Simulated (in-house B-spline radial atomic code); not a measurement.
**Hs³⁺: excited configurations**

Aim: the energies of several excited configurations of Hs³⁺ above a reference configuration, each from its own self-consistent run.

Program: in-house B-spline radial atomic code version 1. Level of theory: scalar-relativistic (spin-free one-electron X2C) revTPSS, spin-polarised, spherical fractional occupations, Fermi nucleus, basis-set limit. These are calculated values, not measurements, unless marked.

### 1 The atom as given

```
element       : hassium (Z = 108)
charge        : +3
electrons     : 105
configuration : [Rn] 5f14 6d4 7s1
Hamiltonian   : scalar-relativistic (X2C)
nucleus       : Fermi, rms radius 5.967 fm
```

The outer shells:

[Rn] 5f14 6d4 7s1
```
[Rn] core
5f [↑↓][↑↓][↑↓][↑↓][↑↓][↑↓][↑↓]
6d [↑ ][↑ ][↑ ][↑ ][  ]
7s [↑ ]
```

Where spins are not typed, each open shell is filled with up spins first.

The run's settings:

```ini
Z = 108
electrons = 105.0
configuration = [Rn] 5f14 6d4 7s1
hamiltonian = x2c
method = revtpss,revtpss
spin_polarised = True
nucleus = fermi
rms_radius = 5.966643181944908
mass_number = 269
atomic_mass = 269.133649
speed_of_light = 137.035999084
```

From the earlier run of the reference: total energy -42607.774558 hartree. Levels, eight at most:

| orbital | occupation | energy (eV) | <r> (bohr) |
| --- | --- | --- | --- |
| 6s up | 1 | -136.06 | 1.031 |
| 6s down | 1 | -135.01 | 1.023 |
| 6p up | 3 | -80.574 | 1.278 |
| 6p down | 3 | -78.205 | 1.261 |
| 5f up | 7 | -74.516 | 0.8040 |
| 5f down | 7 | -73.912 | 0.7975 |
| 6d up | 4 | -35.271 | 1.803 |
| 7s up | 1 | -34.429 | 2.350 |

### 2 1s2 2s2 2p6 3s2 3p6 3d10 4s2 4p6 4d10 4f14 5s2 5p6 5d10 5f7,6 6s2 6p6 6d4,0 7s0,1 8p0,1

In configurations, two counts after a shell (as in p1,2) give the electrons with spin up and with spin down.

The settings differ from step 1 so:

```diff
@@ -2,3 +2,3 @@
 electrons = 105.0
-configuration = [Rn] 5f14 6d4 7s1
+configuration = 1s2 2s2 2p6 3s2 3p6 3d10 4s2 4p6 4d10 4f14 5s2 5p6 5d10 5f7,6 6s2 6p6 6d4,0 7s0,1 8p0,1
 hamiltonian = x2c
```

The program writes no log. Results of the run, from its result record (rounded, main fields):

```text
{
  "status": "converged",
  "iterations": 10,
  "energy [hartree]": {"total": -42605.1381263, "kinetic": 58552.1810087, "nuclear": -115796.159344, "coulomb": 15298.0416181, "xc": -659.201408551},
  "orbitals [hartree, bohr; first row names the columns]": [
    ["name", "occ", "eps", "<r>"],
    ["1s up", 1.0, -6365.4081, 0.0094683],
    ["1s down", 1.0, -6365.4104, 0.0094683],
    ["2s up", 1.0, -1272.8858, 0.042853],
    ["2s down", 1.0, -1272.8814, 0.042853],
    ["2p up", 3.0, -995.97285, 0.042425],
    ["2p down", 3.0, -995.96832, 0.042425],
    ["3s up", 1.0, -338.85323, 0.11378],
    ["3s down", 1.0, -338.8444, 0.11378],
    ["3p up", 3.0, -264.29493, 0.12137],
    ["3p down", 3.0, -264.28466, 0.12137],
    ["3d up", 5.0, -209.44698, 0.11315],
    ["3d down", 5.0, -209.4359, 0.11315],
    ["4s up", 1.0, -95.892566, 0.24465],
    ["4s down", 1.0, -95.883557, 0.24466],
    ["4p up", 3.0, -71.571688, 0.26963],
    ["4p down", 3.0, -71.564454, 0.26963],
    ["4d up", 5.0, -50.983505, 0.2808],
    ["4d down", 5.0, -50.974546, 0.28078],
    ["4f up", 7.0, -32.231055, 0.26823],
    ["4f down", 7.0, -32.218729, 0.26821],
    ["5s up", 1.0, -25.080349, 0.48832],
    ["5s down", 1.0, -25.047481, 0.48826],
    ["5p up", 3.0, -17.034494, 0.55604],
    ["5p down", 3.0, -16.999128, 0.55607],
    ["5d up", 5.0, -9.748067, 0.63584],
    ["5d down", 5.0, -9.712, 0.63565],
    ["5f up", 7.0, -3.2864205, 0.7892],
    ["5f down", 6.0, -3.2389204, 0.78536],
    ["6s up", 1.0, -5.4780124, 1.0193],
    ["6s down", 1.0, -5.417983, 1.0139],
    ["6p up", 3.0, -3.3710304, 1.2473],
    ["6p down", 3.0, -3.2770495, 1.242],
    ["6d up", 4.0, -1.5859614, 1.6895],
    ["7s down", 1.0, -1.4015781, 2.2907],
    ["8p down", 1.0, -0.48125252, 5.5619]
  ],
  "sum_r [bohr^k]": {"-1": 1157.397, "1": 56.13516, "2": 85.16411},
  "energy_minus_base [hartree]": 2.63643147
}
```

Wall time 0.45 s (1 thread, shared host).

energy_minus_base is the energy less that of the reference run. Meta-GGA runs start from a PBE run whose iterations are not counted.

### 3 Run with 1s2 2s2 2p6 3s2 3p6 3d10 4s2 4p6 4d10 4f14 5s2 5p6 5d10 5f14 6s2 6p2,3 6d4,0 7s2

The run's settings:

```ini
Z = 108
electrons = 105.0
configuration = 1s2 2s2 2p6 3s2 3p6 3d10 4s2 4p6 4d10 4f14 5s2 5p6 5d10 5f14 6s2 6p2,3 6d4,0 7s2
hamiltonian = x2c
method = revtpss,revtpss
spin_polarised = True
nucleus = fermi
rms_radius = 5.966643181944908
mass_number = 269
atomic_mass = 269.133649
speed_of_light = 137.035999084
```

Results of the run:

```text
{
  "status": "converged",
  "iterations": 10,
  "energy [hartree]": {"total": -42605.9263301, "kinetic": 58551.8164948, "nuclear": -115835.649026, "coulomb": 15337.6510375, "xc": -659.744836161},
  "orbitals [hartree, bohr; first row names the columns]": [
    ["name", "occ", "eps", "<r>"],
    ["1s up", 1.0, -6365.0431, 0.0094683],
    ["1s down", 1.0, -6365.0463, 0.0094683],
    ["2s up", 1.0, -1272.4901, 0.042853],
    ["2s down", 1.0, -1272.4871, 0.042853],
    ["2p up", 3.0, -995.5773, 0.042424],
    ["2p down", 3.0, -995.57531, 0.042424],
    ["3s up", 1.0, -338.42131, 0.11378],
    ["3s down", 1.0, -338.42142, 0.11378],
    ["3p up", 3.0, -263.86234, 0.12137],
    ["3p down", 3.0, -263.86232, 0.12137],
    ["3d up", 5.0, -209.01511, 0.11315],
    ["3d down", 5.0, -209.01305, 0.11315],
    ["4s up", 1.0, -95.468632, 0.24467],
    ["4s down", 1.0, -95.466817, 0.24467],
    ["4p up", 3.0, -71.150526, 0.26964],
    ["4p down", 3.0, -71.149258, 0.26964],
    ["4d up", 5.0, -50.562169, 0.28081],
    ["4d down", 5.0, -50.560323, 0.28081],
    ["4f up", 7.0, -31.803985, 0.26827],
    ["4f down", 7.0, -31.80224, 0.26827],
    ["5s up", 1.0, -24.663434, 0.4886],
    ["5s down", 1.0, -24.657644, 0.48862],
    ["5p up", 3.0, -16.628981, 0.55676],
    ["5p down", 3.0, -16.624235, 0.55691],
    ["5d up", 5.0, -9.3599079, 0.63763],
    ["5d down", 5.0, -9.3581521, 0.63779],
    ["5f up", 7.0, -2.9301745, 0.79865],
    ["5f down", 7.0, -2.9226747, 0.79459],
    ["6s up", 1.0, -5.1686064, 1.0255],
    ["6s down", 1.0, -5.1594717, 1.0197],
    ["6p up", 2.0, -3.0987864, 1.2648],
    ["6p down", 3.0, -3.0494018, 1.251],
    ["6d up", 4.0, -1.3851857, 1.7547],
    ["7s up", 1.0, -1.3175697, 2.3031],
    ["7s down", 1.0, -1.2326241, 2.3565]
  ],
  "sum_r [bohr^k]": {"-1": 1157.767, "1": 52.97188, "2": 57.80048},
  "energy_minus_base [hartree]": 1.84822768
}
```

Wall time 0.43 s (1 thread, shared host).

### 4 1s2 2s2 2p6 3s2 3p6 3d10 4s2 4p6 4d10 4f14 5s2 5p6 5d10 5f14 6s2 6p6 6d3,1 7s1,0

The run's settings:

```ini
Z = 108
electrons = 105.0
configuration = 1s2 2s2 2p6 3s2 3p6 3d10 4s2 4p6 4d10 4f14 5s2 5p6 5d10 5f14 6s2 6p6 6d3,1 7s1,0
hamiltonian = x2c
method = revtpss,revtpss
spin_polarised = True
nucleus = fermi
rms_radius = 5.966643181944908
mass_number = 269
atomic_mass = 269.133649
speed_of_light = 137.035999084
```

Results of the run:

```text
{
  "status": "converged",
  "iterations": 10,
  "energy [hartree]": {"total": -42607.6664341, "kinetic": 58553.2574417, "nuclear": -115859.04896, "coulomb": 15358.2056514, "xc": -660.080567056},
  "orbitals [hartree, bohr; first row names the columns]": [
    ["name", "occ", "eps", "<r>"],
    ["1s up", 1.0, -6364.8206, 0.0094683],
    ["1s down", 1.0, -6364.8192, 0.0094683],
    ["2s up", 1.0, -1272.2755, 0.042853],
    ["2s down", 1.0, -1272.2728, 0.042853],
    ["2p up", 3.0, -995.36251, 0.042425],
    ["2p down", 3.0, -995.3601, 0.042425],
    ["3s up", 1.0, -338.21551, 0.11378],
    ["3s down", 1.0, -338.21445, 0.11378],
    ["3p up", 3.0, -263.65651, 0.12137],
    ["3p down", 3.0, -263.65543, 0.12137],
    ["3d up", 5.0, -208.80892, 0.11315],
    ["3d down", 5.0, -208.80692, 0.11315],
    ["4s up", 1.0, -95.263774, 0.24467],
    ["4s down", 1.0, -95.261589, 0.24467],
    ["4p up", 3.0, -70.945904, 0.26964],
    ["4p down", 3.0, -70.943893, 0.26964],
    ["4d up", 5.0, -50.357773, 0.28082],
    ["4d down", 5.0, -50.35522, 0.28081],
    ["4f up", 7.0, -31.600108, 0.26828],
    ["4f down", 7.0, -31.597563, 0.26827],
    ["5s up", 1.0, -24.46095, 0.48859],
    ["5s down", 1.0, -24.455556, 0.48861],
    ["5p up", 3.0, -16.42633, 0.55683],
    ["5p down", 3.0, -16.421887, 0.55686],
    ["5d up", 5.0, -9.1596113, 0.63803],
    ["5d down", 5.0, -9.1551292, 0.63791],
    ["5f up", 7.0, -2.7399159, 0.80258],
    ["5f down", 7.0, -2.727719, 0.79908],
    ["6s up", 1.0, -4.9976643, 1.0293],
    ["6s down", 1.0, -4.97819, 1.0255],
    ["6p up", 3.0, -2.9491546, 1.2755],
    ["6p down", 3.0, -2.9038054, 1.2643],
    ["6d up", 3.0, -1.2786029, 1.8084],
    ["6d down", 1.0, -1.1971347, 1.8023],
    ["7s up", 1.0, -1.2537317, 2.3614]
  ],
  "sum_r [bohr^k]": {"-1": 1157.978, "1": 52.29021, "2": 55.00284},
  "energy_minus_base [hartree]": 0.108123635
}
```

Wall time 0.41 s (1 thread, shared host).

### 5 Configuration 1s2 2s2 2p6 3s2 3p6 3d10 4s2 4p6 4d10 4f14 5s2 5p6 5d10 5f14 6s2 6p6 6d4,0 7s0,1

The run's settings:

```ini
Z = 108
electrons = 105.0
configuration = 1s2 2s2 2p6 3s2 3p6 3d10 4s2 4p6 4d10 4f14 5s2 5p6 5d10 5f14 6s2 6p6 6d4,0 7s0,1
hamiltonian = x2c
method = revtpss,revtpss
spin_polarised = True
nucleus = fermi
rms_radius = 5.966643181944908
mass_number = 269
atomic_mass = 269.133649
speed_of_light = 137.035999084
```

Results of the run:

```text
{
  "status": "converged",
  "iterations": 10,
  "energy [hartree]": {"total": -42607.678406, "kinetic": 58553.1810261, "nuclear": -115859.355133, "coulomb": 15358.5972971, "xc": -660.101595945},
  "orbitals [hartree, bohr; first row names the columns]": [
    ["name", "occ", "eps", "<r>"],
    ["1s up", 1.0, -6364.8153, 0.0094683],
    ["1s down", 1.0, -6364.8172, 0.0094683],
    ["2s up", 1.0, -1272.2717, 0.042853],
    ["2s down", 1.0, -1272.2682, 0.042853],
    ["2p up", 3.0, -995.35889, 0.042425],
    ["2p down", 3.0, -995.35526, 0.042425],
    ["3s up", 1.0, -338.21129, 0.11378],
    ["3s down", 1.0, -338.21037, 0.11378],
    ["3p up", 3.0, -263.6524, 0.12137],
    ["3p down", 3.0, -263.65125, 0.12137],
    ["3d up", 5.0, -208.80525, 0.11315],
    ["3d down", 5.0, -208.80222, 0.11315],
    ["4s up", 1.0, -95.260268, 0.24467],
    ["4s down", 1.0, -95.257066, 0.24467],
    ["4p up", 3.0, -70.942203, 0.26964],
    ["4p down", 3.0, -70.939599, 0.26964],
    ["4d up", 5.0, -50.354148, 0.28082],
    ["4d down", 5.0, -50.350845, 0.28081],
    ["4f up", 7.0, -31.596431, 0.26828],
    ["4f down", 7.0, -31.593223, 0.26827],
    ["5s up", 1.0, -24.458906, 0.48858],
    ["5s down", 1.0, -24.44999, 0.48863],
    ["5p up", 3.0, -16.423686, 0.55677],
    ["5p down", 3.0, -16.417049, 0.55692],
    ["5d up", 5.0, -9.1560126, 0.63804],
    ["5d down", 5.0, -9.1512457, 0.6379],
    ["5f up", 7.0, -2.7386555, 0.80354],
    ["5f down", 7.0, -2.7212935, 0.79814],
    ["6s up", 1.0, -5.0011357, 1.0308],
    ["6s down", 1.0, -4.9668833, 1.0241],
    ["6p up", 3.0, -2.9601755, 1.2749],
    ["6p down", 3.0, -2.8851921, 1.2658],
    ["6d up", 4.0, -1.2812589, 1.7918],
    ["7s down", 1.0, -1.1828857, 2.4166]
  ],
  "sum_r [bohr^k]": {"-1": 1157.98, "1": 52.28804, "2": 55.03996},
  "energy_minus_base [hartree]": 0.096151713
}
```

Wall time 0.41 s (1 thread, shared host).

### 6 The excitation energies

| net move | configuration | 2|M_S|+1 | energy above the reference (eV) | largest <r> (bohr) |
| --- | --- | --- | --- | --- |
| same shells, spins typed | 1s2 2s2 2p6 3s2 3p6 3d10 4s2 4p6 4d10 4f14 5s2 5p6 5d10 5f14 6s2 6p6 6d4,0 7s0,1 | 4 | 2.616 | 2.42 |
| same shells, spins typed | 1s2 2s2 2p6 3s2 3p6 3d10 4s2 4p6 4d10 4f14 5s2 5p6 5d10 5f14 6s2 6p6 6d3,1 7s1,0 | 4 | 2.942 | 2.36 |
| 6p → 7s, spins typed | 1s2 2s2 2p6 3s2 3p6 3d10 4s2 4p6 4d10 4f14 5s2 5p6 5d10 5f14 6s2 6p2,3 6d4,0 7s2 | 4 | 50.293 | 2.36 |
| 5f → 8p, spins typed | 1s2 2s2 2p6 3s2 3p6 3d10 4s2 4p6 4d10 4f14 5s2 5p6 5d10 5f7,6 6s2 6p6 6d4,0 7s0,1 8p0,1 | 4 | 71.741 | 5.56 |

What this shows: At the bottom stands same shells, spins typed (2.616 eV), at the top 5f → 8p, spins typed (71.741 eV). 1 of them lies more than 60 % above minus the reference's highest level (34.429 eV), in the range where a state can decay by emitting an electron. The reference has 2|M_S|+1 = 6; 4 of the configurations differ from it in spin. These are spherical averages at the typed spins, not spectroscopic levels.
